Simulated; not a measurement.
# Ca5Ge24 interface cell: levels of theory, part 2 of 2

The task, for Ca5Ge24 interface cell: compare levels of theory; the runs are relaxing the atoms and single point.

DFT PBE, scalar-relativistic, plane waves, PAW, and further levels as typed in the inputs. Earlier steps stand in the parts before.

## Step 3: Single point: LDA

It takes the final geometry of step 2.

The input, input.yaml:

```yaml
crystal:
  lattice:
    - [4.000810168, 0.0, 0.0]
    - [-2.000405084, 3.4648032412, 0.0]
    - [0.0, 0.0, 48.5098728058]
  atoms:
    - { symbol: Ge, position: [0.0, 0.0, 0.0252524458] }
    - { symbol: Ge, position: [0.3333333333, 0.6666666667, 0.0420874097] }
    - { symbol: Ge, position: [0.3333333333, 0.6666666667, 0.0925923013] }
    - { symbol: Ge, position: [0.6666666667, 0.3333333333, 0.1094272651] }
    - { symbol: Ge, position: [0.6666666667, 0.3333333333, 0.1599321567] }
    - { symbol: Ge, position: [0.0, 0.0, 0.1767671206] }
    - { symbol: Ge, position: [0.0, 0.0, 0.2279247222] }
    - { symbol: Ge, position: [0.3333333333, 0.6666666667, 0.2477940505] }
    - { symbol: Ca, position: [0.6666666667, 0.3333333333, 0.288018217] }
    - { symbol: Ge, position: [0.0, 0.0, 0.3305507628] }
    - { symbol: Ge, position: [0.6666666667, 0.3333333333, 0.3529952715] }
    - { symbol: Ca, position: [0.3333333333, 0.6666666667, 0.3934378837] }
    - { symbol: Ge, position: [0.6666666667, 0.3333333333, 0.4374566619] }
    - { symbol: Ge, position: [0.3333333333, 0.6666666667, 0.4598204034] }
    - { symbol: Ca, position: [0.0, 0.0, 0.5] }
    - { symbol: Ge, position: [0.0, 0.0, 0.9747475542] }
    - { symbol: Ge, position: [0.6666666667, 0.3333333333, 0.9579125903] }
    - { symbol: Ge, position: [0.6666666667, 0.3333333333, 0.9074076987] }
    - { symbol: Ge, position: [0.3333333333, 0.6666666667, 0.8905727349] }
    - { symbol: Ge, position: [0.3333333333, 0.6666666667, 0.8400678433] }
    - { symbol: Ge, position: [0.0, 0.0, 0.8232328794] }
    - { symbol: Ge, position: [0.0, 0.0, 0.7720752778] }
    - { symbol: Ge, position: [0.6666666667, 0.3333333333, 0.7522059495] }
    - { symbol: Ca, position: [0.3333333333, 0.6666666667, 0.711981783] }
    - { symbol: Ge, position: [0.0, 0.0, 0.6694492372] }
    - { symbol: Ge, position: [0.3333333333, 0.6666666667, 0.6470047285] }
    - { symbol: Ca, position: [0.6666666667, 0.3333333333, 0.6065621163] }
    - { symbol: Ge, position: [0.3333333333, 0.6666666667, 0.5625433381] }
    - { symbol: Ge, position: [0.6666666667, 0.3333333333, 0.5401795966] }
scf:
  occupations: { method: gaussian, width: 0.05 }
output:
  forces: true
  stress: false
  eigenvalues: true
hamiltonian:
  xc: lda
kpoints:
  mp_grid: { grid: [12, 12, 1] }
```

Launch:

```
> dft run input.yaml --threads 16 --pin off --max-ram 45056MiB --backend cpu --events-out ev --progress --plain --runs-dir out
```

Log (excerpt; [...] marks lines left out):

```text
Warning: RAYON_NUM_THREADS=16 ignored (pool sized by the plan → 16); use --threads N
[...]
Pseudopotentials: kind: paw
Pseudopotential: Ge, paw, valence charge 14, recommended cutoff 420 eV (normal), Ge.paw
Pseudopotential: Ca, paw, valence charge 10, recommended cutoff 420 eV (normal), Ca.paw
Functional definition: SPW92
[...]
Crystal: 29 atoms, lattice volume = 672.445 Å³
Basis set: ecut = 420 eV, 13243 PW (Γ)
Bands: 232, of which v1, the nominal top of the filled ones, is band 193 counted from 1 (192 counted from 0)
Symmetry: 12 space group operations
Space group: P-3m1 (ITA 164), of the structure as read, at distance tolerance 8.8e-5 Å
k-points: 19 of 144
[...]
SCF iter   1: F=—  HF=-110047.741453 eV  |F-HF|=—  |Δ(HF+E_count)|=         —  Δρ=5.66e-3  dr2=1.88e0  ethr=1.77e-3  ⟨swp⟩=7.4  Hψ=17194  notcnv=0  defer=169
[...]
SCF iter  10: F=-110047.662356 eV  HF=-110047.662356 eV  |F-HF|=4.82e-9  |Δ(HF+E_count)|=   3.17e-8  Δρ=1.60e-6  dr2=2.13e-8  ethr=2.59e-11  ⟨swp⟩=10.4  Hψ=21668  notcnv=0
[...]
SCF converged after 10 iterations
Free energy (F): -110047.662356 eV
[...]
E sigma→0 (E₀):  -110047.660295 eV
Entropy (-TS):   -0.004124 eV (-0.142 meV/atom)
Fermi energy:    8.658471 eV
[...]
--- Forces (eV/Å), atoms counted from 1 ---
  atom   1  Ge     0.00000000    -0.00000000     0.02575421
  atom   2  Ge     0.00000000     0.00000000    -0.03352488
  atom   3  Ge     0.00000000    -0.00000000     0.04180643
  atom   4  Ge     0.00000000     0.00000000    -0.04482378
  atom   5  Ge    -0.00000000    -0.00000000     0.11380244
  atom   6  Ge    -0.00000000     0.00000000     0.06082998
  atom   7  Ge     0.00000000     0.00000000     0.04454369
  atom   8  Ge     0.00000000     0.00000000    -0.06372081
[...]
--- Band table (eV; the first three rows and the last of 19) ---
[...]
```

Run time: 33 s. Hardware: 16 threads of Arm Neoverse N1, shared host; peak memory 11 GiB.

## Step 4: Single point: r2SCAN

It takes the final geometry of step 2.

input.yaml: that of step 3 with these lines changed.

```diff
@@ -42,3 +42,3 @@
 hamiltonian:
-  xc: lda
+  xc: r2scan
 kpoints:
```

Launch:

```
> dft run input.yaml --threads 16 --pin off --max-ram 45056MiB --backend cpu --events-out ev --progress --plain --runs-dir out
```

Log (excerpt; [...] marks lines left out):

```text
[...]
SCF converged after 10 iterations
Free energy (F): -112385.556042 eV
[...]
E sigma→0 (E₀):  -112385.554895 eV
Entropy (-TS):   -0.002294 eV (-0.079 meV/atom)
Fermi energy:    9.038083 eV
[...]
--- Forces (eV/Å), atoms counted from 1 ---
  atom   1  Ge     0.00000000    -0.00000000     0.00559689
  atom   2  Ge    -0.00000000     0.00000000    -0.01088847
  atom   3  Ge     0.00000000    -0.00000000     0.00994644
  atom   4  Ge    -0.00000000     0.00000000    -0.01701752
  atom   5  Ge    -0.00000000    -0.00000000     0.08858095
  atom   6  Ge    -0.00000000     0.00000000     0.12232273
  atom   7  Ge     0.00000000     0.00000000    -0.01498941
  atom   8  Ge     0.00000000     0.00000000    -0.18351312
[...]
--- Band table (eV; the first three rows and the last of 19) ---
[...]
```

Run time: 58 s. Hardware: 16 threads of Arm Neoverse N1, shared host; peak memory 15 GiB.

## Step 5: Single point: PBE, mesh 6×6×1

It takes the final geometry of step 2.

input.yaml: that of step 4 with these lines changed.

```diff
@@ -41,5 +41,9 @@
   eigenvalues: true
+  write_density: true
+  write_potential: true
+  elf: true
+  volumetric_format: npy
 hamiltonian:
-  xc: r2scan
+  xc: pbe
 kpoints:
-  mp_grid: { grid: [12, 12, 1] }
+  mp_grid: { grid: [6, 6, 1] }
```

Launch:

```
> dft run input.yaml --threads 16 --pin off --max-ram 45056MiB --backend cpu --events-out ev --progress --plain --runs-dir out
```

Log (excerpt; [...] marks lines left out):

```text
Warning: RAYON_NUM_THREADS=16 ignored (pool sized by the plan → 16); use --threads N
[...]
[... 4 set-up lines as earlier in the session ...]
[...]
Crystal: 29 atoms, lattice volume = 672.445 Å³
Basis set: ecut = 420 eV, 13243 PW (Γ), exchange–correlation on 54×54×720 points (8 copies of the dense FFT grid, shifted against one another)
Bands: 232, of which v1, the nominal top of the filled ones, is band 193 counted from 1 (192 counted from 0)
[... 2 set-up lines as earlier in the session ...]
k-points: 7 of 36
[...]
SCF iter   1: F=—  HF=-112170.061618 eV  |F-HF|=—  |Δ(HF+E_count)|=         —  Δρ=2.38e-3  dr2=2.11e0  ethr=1.77e-3  ⟨swp⟩=6.9  Hψ=6210  notcnv=0  defer=71
[...]
SCF iter  10: F=-112170.001102 eV  HF=-112170.001102 eV  |F-HF|=3.78e-8  |Δ(HF+E_count)|=   1.02e-8  Δρ=1.09e-6  dr2=5.60e-8  ethr=2.59e-11  ⟨swp⟩=15.9  Hψ=12056  notcnv=0
[...]
SCF converged after 10 iterations
Free energy (F): -112170.001102 eV
[...]
E sigma→0 (E₀):  -112169.997514 eV
Entropy (-TS):   -0.007177 eV (-0.247 meV/atom)
Fermi energy:    8.891981 eV
[...]
--- Forces (eV/Å), atoms counted from 1 ---
  atom   1  Ge     0.00000000    -0.00000000     0.02959077
  atom   2  Ge     0.00000000     0.00000000    -0.05050400
  atom   3  Ge     0.00000000    -0.00000000     0.04746248
  atom   4  Ge     0.00000000     0.00000000    -0.04313973
  atom   5  Ge     0.00000000    -0.00000000     0.11052252
  atom   6  Ge     0.00000000     0.00000000     0.10050804
  atom   7  Ge     0.00000000     0.00000000     0.02526401
  atom   8  Ge     0.00000000     0.00000000     0.00321865
[...]
--- Band table (eV; the first three rows and the last of 7) ---
[...]
```

It took 17 s on 16 threads of Arm Neoverse N1, shared host; peak memory 4.7 GiB.

Density in a lattice plane of the grid's cell (edges 4.00 and 48.51 Å, at 0.333 of the third edge), which holds Ge and Ca.

Ten even steps from '0' (0.02 e/Å³) to '9' (45.60 e/Å³):
```
000020
000030
000000
000000
000090
000000
000000
000010
000010
000000
000000
000000
000090
000000
000000
000000
000010
000010
000000
000000
```
Atoms in the plane (fractional): Ge at (0.67, 0.11), Ge at (0.67, 0.16), Ca at (0.67, 0.29), Ge at (0.67, 0.35), Ge at (0.67, 0.44), Ge at (0.67, 0.96), Ge at (0.67, 0.91), Ge at (0.67, 0.75), Ca at (0.67, 0.61), Ge at (0.67, 0.54).

ELF in the same plane.

Values, 12 rows by 6 columns:
```
0.41 0.18 0.41 0.35 0.09 0.35
0.66 0.76 0.66 0.17 0.02 0.17
0.52 0.30 0.52 0.29 0.07 0.29
0.53 0.63 0.53 0.14 0.03 0.15
0.33 0.57 0.33 0.06 0.15 0.06
0.05 0.11 0.05 0.21 0.45 0.22
0.33 0.06 0.33 0.69 0.60 0.69
0.53 0.40 0.54 0.49 0.38 0.49
0.52 0.60 0.52 0.16 0.04 0.16
0.66 0.45 0.66 0.35 0.04 0.35
0.41 0.38 0.41 0.38 0.35 0.38
0.17 0.30 0.17 0.04 0.03 0.04
```
Columns run along the first of these edges and rows up along the second, over one cell in 6 and 12 even steps from the bottom left corner. Atoms in the plane (fractional): Ge at (0.67, 0.11), Ge at (0.67, 0.16), Ca at (0.67, 0.29), Ge at (0.67, 0.35), Ge at (0.67, 0.44), Ge at (0.67, 0.96), Ge at (0.67, 0.91), Ge at (0.67, 0.75), Ca at (0.67, 0.61), Ge at (0.67, 0.54).

Both are smooth fields of the valence electrons: close to the nuclei they are not physical.

Maxima of ELF outside the ion cores: 0.85 beside Ge, off the lines to its neighbours, 1.4 Å from Ge; 0.77 on the Ge–Ge line, 1.2 Å from Ge.

## Step 6: Single point: mesh 8×8×1

It takes the final geometry of step 2.

input.yaml: that of step 5 with these lines changed.

```diff
@@ -41,6 +41,2 @@
   eigenvalues: true
-  write_density: true
-  write_potential: true
-  elf: true
-  volumetric_format: npy
 hamiltonian:
@@ -48,2 +44,2 @@
 kpoints:
-  mp_grid: { grid: [6, 6, 1] }
+  mp_grid: { grid: [8, 8, 1] }
```

Launch:

```
> dft run input.yaml --threads 16 --pin off --max-ram 45056MiB --backend cpu --events-out ev --progress --plain --runs-dir out
```

Log (excerpt; [...] marks lines left out):

```text
Warning: RAYON_NUM_THREADS=16 ignored (pool sized by the plan → 16); use --threads N
[...]
[... 4 set-up lines as earlier in the session ...]
[...]
Crystal: 29 atoms, lattice volume = 672.445 Å³
Basis set: ecut = 420 eV, 13243 PW (Γ), exchange–correlation on 54×54×720 points (8 copies of the dense FFT grid, shifted against one another)
Bands: 232, of which v1, the nominal top of the filled ones, is band 193 counted from 1 (192 counted from 0)
[... 2 set-up lines as earlier in the session ...]
k-points: 10 of 64
[...]
SCF iter   1: F=—  HF=-112170.256547 eV  |F-HF|=—  |Δ(HF+E_count)|=         —  Δρ=2.58e-3  dr2=1.78e0  ethr=1.77e-3  ⟨swp⟩=6.9  Hψ=8846  notcnv=0  defer=112
[...]
SCF iter   9: F=-112170.196061 eV  HF=-112170.196061 eV  |F-HF|=3.41e-8  |Δ(HF+E_count)|=   5.08e-8  Δρ=1.52e-6  dr2=5.61e-8  ethr=2.59e-11  ⟨swp⟩=12.2  Hψ=12275  notcnv=0
[...]
SCF converged after 9 iterations
Free energy (F): -112170.196061 eV
[...]
E sigma→0 (E₀):  -112170.193626 eV
Entropy (-TS):   -0.004870 eV (-0.168 meV/atom)
Fermi energy:    8.918302 eV
[...]
--- Forces (eV/Å), atoms counted from 1 ---
  atom   1  Ge     0.00000000    -0.00000000     0.02330191
  atom   2  Ge    -0.00000000     0.00000000    -0.03339005
  atom   3  Ge     0.00000000    -0.00000000     0.03480296
  atom   4  Ge    -0.00000000     0.00000000    -0.03660977
  atom   5  Ge     0.00000000    -0.00000000     0.10162138
  atom   6  Ge     0.00000000     0.00000000     0.10056756
  atom   7  Ge     0.00000000     0.00000000     0.01873928
  atom   8  Ge     0.00000000     0.00000000     0.00307485
[...]
--- Band table (eV; the first three rows and the last of 10) ---
[...]
```

Run time: 18 s. Hardware: 16 threads of Arm Neoverse N1, shared host; peak memory 6.3 GiB.

## Step 7: Single point: mesh 18×18×1

It takes the final geometry of step 2.

input.yaml: that of step 6 with these lines changed.

```diff
@@ -44,2 +44,2 @@
 kpoints:
-  mp_grid: { grid: [8, 8, 1] }
+  mp_grid: { grid: [18, 18, 1] }
```

Launch:

```
> dft run input.yaml --threads 16 --pin off --max-ram 45056MiB --backend cpu --events-out ev --progress --plain --runs-dir out
```

Log (excerpt; [...] marks lines left out):

```text
[...]
SCF converged after 10 iterations
Free energy (F): -112170.232609 eV
[...]
E sigma→0 (E₀):  -112170.229451 eV
Entropy (-TS):   -0.006316 eV (-0.218 meV/atom)
Fermi energy:    9.029755 eV
[...]
--- Forces (eV/Å), atoms counted from 1 ---
  atom   1  Ge    -0.00000000    -0.00000000     0.01215250
  atom   2  Ge    -0.00000000     0.00000000    -0.02168298
  atom   3  Ge     0.00000000    -0.00000000     0.02409902
  atom   4  Ge    -0.00000000     0.00000000    -0.02570789
  atom   5  Ge     0.00000000    -0.00000000     0.09611075
  atom   6  Ge     0.00000000     0.00000000     0.10277530
  atom   7  Ge     0.00000000     0.00000000     0.00187818
  atom   8  Ge     0.00000000     0.00000000     0.00418094
[...]
--- Band table (eV; the first three rows and the last of 37) ---
[...]
```

It took 62 s on 16 threads of Arm Neoverse N1, shared host; peak memory 13 GiB.

## Step 8: The runs side by side

What follows sums up all 2 parts.

| step | level | k mesh | energy (eV) | gap on the mesh (eV) | time |
| --- | --- | --- | --- | --- | --- |
| 2 | PBE | 12×12×1 | -112170.236 | 0.00 | 2.1 min |
| 3 | LDA | 12×12×1 | -110047.660 | 0.00 | 33 s |
| 4 | r2SCAN | 12×12×1 | -112385.555 | 0.00 | 58 s |
| 5 | PBE | 6×6×1 | -112169.998 | 0.00 | 17 s |
| 6 | PBE | 8×8×1 | -112170.194 | 0.00 | 18 s |
| 7 | PBE | 18×18×1 | -112170.229 | 0.00 | 62 s |

Totals of different systems or levels have different zeros; only balanced differences at one level mean anything.

